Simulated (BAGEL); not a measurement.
# SiNH2Cl2F (SMILES N[Si](F)(Cl)Cl) at HF/3-21G (density fitting with qzvpp-jkfit)

Aim: the vertical singlet–triplet gap of SiNH2Cl2F at HF/3-21G (density fitting with qzvpp-jkfit), from 2 runs. 

Program for the calculation: BAGEL 1.2.2.

3 further runs of the same task are left out: 1 that didn't finish, 2 set aside as unsound or not needed.

## (1) Starting point

SiNH2Cl2F: 7 atoms, total charge 0, spin state singlet. As SMILES, `N[Si](F)(Cl)Cl`. Geometry: relaxed at PBE0-D4/def2-TZVP. This is one conformer, not always the lowest.

Bond lengths: N1–Si2 1.676 Å, Si2–F3 1.585 Å, Si2–Cl4 2.027 Å, Si2–Cl5 2.027 Å, N1–H6 1.005 Å, N1–H7 1.005 Å. Angles: N1–Si2–F3 114.8°, N1–Si2–Cl4 109.3°, N1–Si2–Cl5 109.3°, F3–Si2–Cl4 105.7°, F3–Si2–Cl5 105.7°, Cl4–Si2–Cl5 112.1°, Si2–N1–H6 122.5°, Si2–N1–H7 122.4°, H6–N1–H7 113.7°.

## (2) A single-point energy at HF/3-21G (density fitting with qzvpp-jkfit)

Input file job.json:

```json
{ "bagel": [

{
  "title": "molecule",
  "basis": "3-21g",
  "df_basis": "qzvpp-jkfit",
  "angstrom": "true",
  "geometry": [
    { "atom": "N", "xyz": [   -1.059000,    0.085800,    0.191700 ] },
    { "atom": "Si", "xyz": [    0.586500,   -0.079400,   -0.080300 ] },
    { "atom": "F", "xyz": [    1.378000,   -0.829500,    1.069700 ] },
    { "atom": "Cl", "xyz": [    0.882000,   -1.181400,   -1.756200 ] },
    { "atom": "Cl", "xyz": [    1.429700,    1.759200,   -0.216600 ] },
    { "atom": "H", "xyz": [   -1.715300,   -0.648800,   -0.008700 ] },
    { "atom": "H", "xyz": [   -1.440600,    0.826200,    0.754600 ] }
  ]
},
{
  "title": "hf"
},
{
  "title": "print",
  "file": "orbitals.molden",
  "orbitals": "true"
}

]}
```

Run with:

```
$ BAGEL_NUM_THREADS=1 BAGEL job.json > job.out
```

The program printed:

```text
* using 1 threads per process

  ===============================================================
  ===============================================================

  *** Geometry ***

  { "atom" : "N", "xyz" : [     -2.001220,      0.162139,      0.362260 ] },
  { "atom" : "Si", "xyz" : [      1.108324,     -0.150044,     -0.151745 ] },
  { "atom" : "F", "xyz" : [      2.604043,     -1.567528,      2.021440 ] },
  { "atom" : "Cl", "xyz" : [      1.666738,     -2.232522,     -3.318737 ] },
  { "atom" : "Cl", "xyz" : [      2.701741,      3.324406,     -0.409315 ] },
  { "atom" : "H", "xyz" : [     -3.241447,     -1.226054,     -0.016441 ] },
  { "atom" : "H", "xyz" : [     -2.722339,      1.561292,      1.425987 ] },

  Number of auxiliary basis functions:      574

  Since a DF basis is specified, we compute 2- and 3-index integrals:
    o Being stored without compression. Storage requirement is 0.017 GB

  Number of basis functions:       61
  Number of electrons      :       66

    * METHOD: MOLECULE                             0.25

  *** RHF ***

  === Nuclear Repulsion ===
   379.5098614262

      * DIIS with orbital gradients will be used.

  === RHF iteration (3-21g) ===
      0      -1356.23241050          0.02148051           0.08
      1      -1356.35929538          0.01089450           0.07
      2      -1356.39115671          0.00087124           0.07
      3      -1356.39156430          0.00027584           0.07
      4      -1356.39160848          0.00005543           0.07
      5      -1356.39161025          0.00001926           0.07
      6      -1356.39161053          0.00000642           0.10
      7      -1356.39161056          0.00000122           0.08
      8      -1356.39161056          0.00000058           0.07
      9      -1356.39161056          0.00000016           0.07
     10      -1356.39161056          0.00000005           0.07
     11      -1356.39161056          0.00000002           0.07
     12      -1356.39161056          0.00000001           0.07
    * SCF iteration converged.

    * Permanent dipole moment:
           (    1.413569,     0.013445,    -0.531556) a.u.

    * METHOD: HF                                   1.16

    * METHOD: PRINT                                0.01

  ===============================================================
```

Wall time 1.7 s (1 thread of AMD EPYC 7B13 (Zen 3), shared host); peak memory 0.12 GiB.

## (3) The triplet, same level

Input file input.json:

```json
{ "bagel" : [

{
  "title" : "molecule",
  "basis" : "3-21g",
  "df_basis" : "qzvpp-jkfit",
  "angstrom" : true,
  "geometry" : [
    { "atom" : "N", "xyz" : [      -1.059000,       0.085800,       0.191700 ] },
    { "atom" : "Si", "xyz" : [       0.586500,      -0.079400,      -0.080300 ] },
    { "atom" : "F", "xyz" : [       1.378000,      -0.829500,       1.069700 ] },
    { "atom" : "Cl", "xyz" : [       0.882000,      -1.181400,      -1.756200 ] },
    { "atom" : "Cl", "xyz" : [       1.429700,       1.759200,      -0.216600 ] },
    { "atom" : "H", "xyz" : [      -1.715300,      -0.648800,      -0.008700 ] },
    { "atom" : "H", "xyz" : [      -1.440600,       0.826200,       0.754600 ] }
  ]
},

{ "title" : "uhf", "nopen" : 2 },

{ "title" : "print", "file" : "orbitals.molden", "orbitals" : true }

]}
```

Run with:

```
$ BAGEL_NUM_THREADS=1 BAGEL input.json > input.out
```

The program printed:

```text
* using 1 threads per process

  ===============================================================
  ===============================================================

  *** Geometry ***

  { "atom" : "N", "xyz" : [     -2.001220,      0.162139,      0.362260 ] },
  { "atom" : "Si", "xyz" : [      1.108324,     -0.150044,     -0.151745 ] },
  { "atom" : "F", "xyz" : [      2.604043,     -1.567528,      2.021440 ] },
  { "atom" : "Cl", "xyz" : [      1.666738,     -2.232522,     -3.318737 ] },
  { "atom" : "Cl", "xyz" : [      2.701741,      3.324406,     -0.409315 ] },
  { "atom" : "H", "xyz" : [     -3.241447,     -1.226054,     -0.016441 ] },
  { "atom" : "H", "xyz" : [     -2.722339,      1.561292,      1.425987 ] },

  Number of auxiliary basis functions:      574

  Since a DF basis is specified, we compute 2- and 3-index integrals:
    o Being stored without compression. Storage requirement is 0.017 GB

  Number of basis functions:       61
  Number of electrons      :       66

    * METHOD: MOLECULE                             0.25

  *** Open-shell HF ***

  === Nuclear Repulsion ===
   379.5098614262

      * DIIS with orbital gradients will be used.

  === UHF iteration (3-21g) ===
      0      -1355.95869281          0.03391105           0.16
      1      -1356.07422377          0.02087477           0.15
      2      -1356.10011642          0.01235097           0.15
      3      -1356.11205268          0.00108064           0.18
      4      -1356.11350222          0.00057476           0.15
      5      -1356.11419115          0.00031515           0.15
      6      -1356.11452354          0.00019020           0.14
      7      -1356.11469001          0.00012196           0.15
      8      -1356.11474290          0.00009998           0.15
      9      -1356.11479588          0.00007888           0.15
     10      -1356.11483504          0.00005257           0.19
     11      -1356.11484844          0.00003529           0.14
     12      -1356.11485225          0.00002233           0.13
     13      -1356.11485421          0.00001138           0.14
     14      -1356.11485461          0.00000460           0.13
     15      -1356.11485464          0.00000285           0.14
     16      -1356.11485467          0.00000182           0.13
     17      -1356.11485468          0.00000112           0.14
     18      -1356.11485468          0.00000074           0.13
     19      -1356.11485468          0.00000049           0.14
     20      -1356.11485469          0.00000030           0.15
     21      -1356.11485469          0.00000015           0.14
     22      -1356.11485469          0.00000009           0.14
     23      -1356.11485469          0.00000004           0.14
     24      -1356.11485469          0.00000002           0.14
     25      -1356.11485469          0.00000001           0.14
     26      -1356.11485469          0.00000001           0.14
    * SCF iteration converged.

    * S^2 (UHF) is 2.0061

    * Permanent dipole moment:
           (    2.022925,     0.013181,    -0.754368) a.u.

    * METHOD: UHF                                  4.11

    * METHOD: PRINT                                0.01

  ===============================================================
```

Wall time 4.8 s (1 thread of AMD EPYC 7B13 (Zen 3), shared host); peak memory 0.12 GiB.

## (4) Outcome

Level: HF/3-21G (density fitting with qzvpp-jkfit).

```
                                        quantity           value
                           singlet: total energy  -1356.39161 Eh
                          singlet: dipole moment          3.84 D
                            singlet: HOMO energy       -12.56 eV
                            singlet: LUMO energy         4.25 eV
                          singlet: HOMO–LUMO gap        16.81 eV
                           triplet: total energy  -1356.11485 Eh
                          triplet: dipole moment          5.49 D
                                   triplet: ⟨S²⟩           2.006
vertical energy of the triplet above the singlet        7.531 eV
```

In words: At this shape the triplet lies 7.53 eV (174 kcal/mol) above the singlet.
